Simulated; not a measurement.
The first iterations of a band of a periodic cell of 23 atoms, Zr₄Si₂SbO₁₆ (host ZrSiO4, host structure I4_1/amd, dopant Sb, one Si atom removed), cell charge +1.

These are results of DFT PBE, scalar-relativistic, plane waves, PAW, not measurements. Settings: PAW set soft_1, cutoff 420 eV, k mesh 2x2x2, gaussian smearing 0.05 eV, no spin polarisation.

```yaml
movable_images: 7
climbing_image: yes
spring: 1.0 eV/Å²
optimiser: quadratic models (default)
start_path: IDPP
force_threshold: 0.03 eV/Å
iteration_limit: 37
end_points: relaxed
```

Image 0:

```xyz
23
Lattice="6.5592 0.0000 0.0000 0.0000 6.5592 0.0000 0.0000 0.0000 5.9553" Properties=species:S:1:pos:R:3
Zr 0.136 3.357 1.633
Zr 0.008 0.085 0.139
Si -0.079 0.069 3.111
O 3.328 1.827 4.185
O 4.311 0.788 0.402
O -0.125 1.287 2.027
O 2.170 0.151 0.352
O 3.262 0.244 1.266
O 1.116 0.183 4.208
O 2.850 5.366 2.759
O 2.175 2.813 1.197
Zr 3.175 -0.269 4.412
Zr 3.331 3.525 2.915
Sb 3.599 2.679 -0.077
Si 0.063 3.405 4.564
O -0.009 5.461 1.970
O 1.256 3.296 3.472
O 3.348 4.344 4.994
O 5.395 3.508 3.514
O 0.239 4.573 5.687
O 4.653 3.509 1.255
O -0.181 2.169 5.620
O 5.280 -0.107 4.203
```

Image 8:

```xyz
23
Lattice="6.5592 0.0000 0.0000 0.0000 6.5592 0.0000 0.0000 0.0000 5.9553" Properties=species:S:1:pos:R:3
Zr 0.000 3.280 1.393
Zr 0.000 0.000 -0.142
Si 0.000 0.000 2.892
O 3.280 2.153 4.987
O 4.576 0.000 0.255
O 0.000 1.211 1.817
O 1.983 0.000 0.255
O 3.280 1.270 2.834
O 1.225 0.000 3.955
O 3.280 5.289 2.834
O 2.179 3.280 1.202
Zr 3.280 0.000 4.532
Zr 3.280 3.280 3.145
Sb 3.280 6.559 1.531
Si 0.000 3.280 4.416
O 0.000 5.348 1.817
O 1.201 3.280 3.335
O 3.280 4.406 4.987
O 5.358 3.280 3.335
O 0.000 4.493 5.486
O 4.380 3.280 1.202
O 0.000 2.066 5.486
O 5.334 0.000 3.955
```

| iteration | highest image above the first end (eV) | largest band force component (eV/Å) |
| --- | --- | --- |
| 1 | 9.487 | 5.919 |
| 2 | 5.618 | 4.638 |
| 3 | 5.157 | 4.813 |
| 4 | 5.157 | 4.850 |
| 5 | 5.157 | 1.544 |
| 6 | 5.157 | 1.884 |
| 7 | 5.157 | 1.507 |
| 8 | 5.157 | 1.649 |
| 9 | 5.157 | 1.789 |
| 10 | 5.157 | 1.952 |
| 11 | 5.157 | 1.278 |
| 12 | 5.157 | 1.317 |

Does the band converge within its limit, and where does its top end?

It did not converge within its limit. It ended after 37 iterations with the highest image 5.157 eV above the first end. The band didn't meet its force threshold, so its energies are provisional: the largest band force was still 0.74 eV/Å, and over the last iterations the top stayed at 5.16 eV. Neighbouring images lie up to 3.2 Å apart, so the band is torn or far too coarse. Inner images lie below an end point, which means an intermediate or an end that isn't the lowest structure nearby. Limits of this set-up: coarse k mesh, no spin, though dangling bonds at a vacancy may carry it, a small cell, in which the defect meets its images, charged cell in a uniform background, uncorrected.

The run took 41 min on 2 threads of Arm Neoverse V2, with other jobs on the host, peak memory 1.3 GiB.
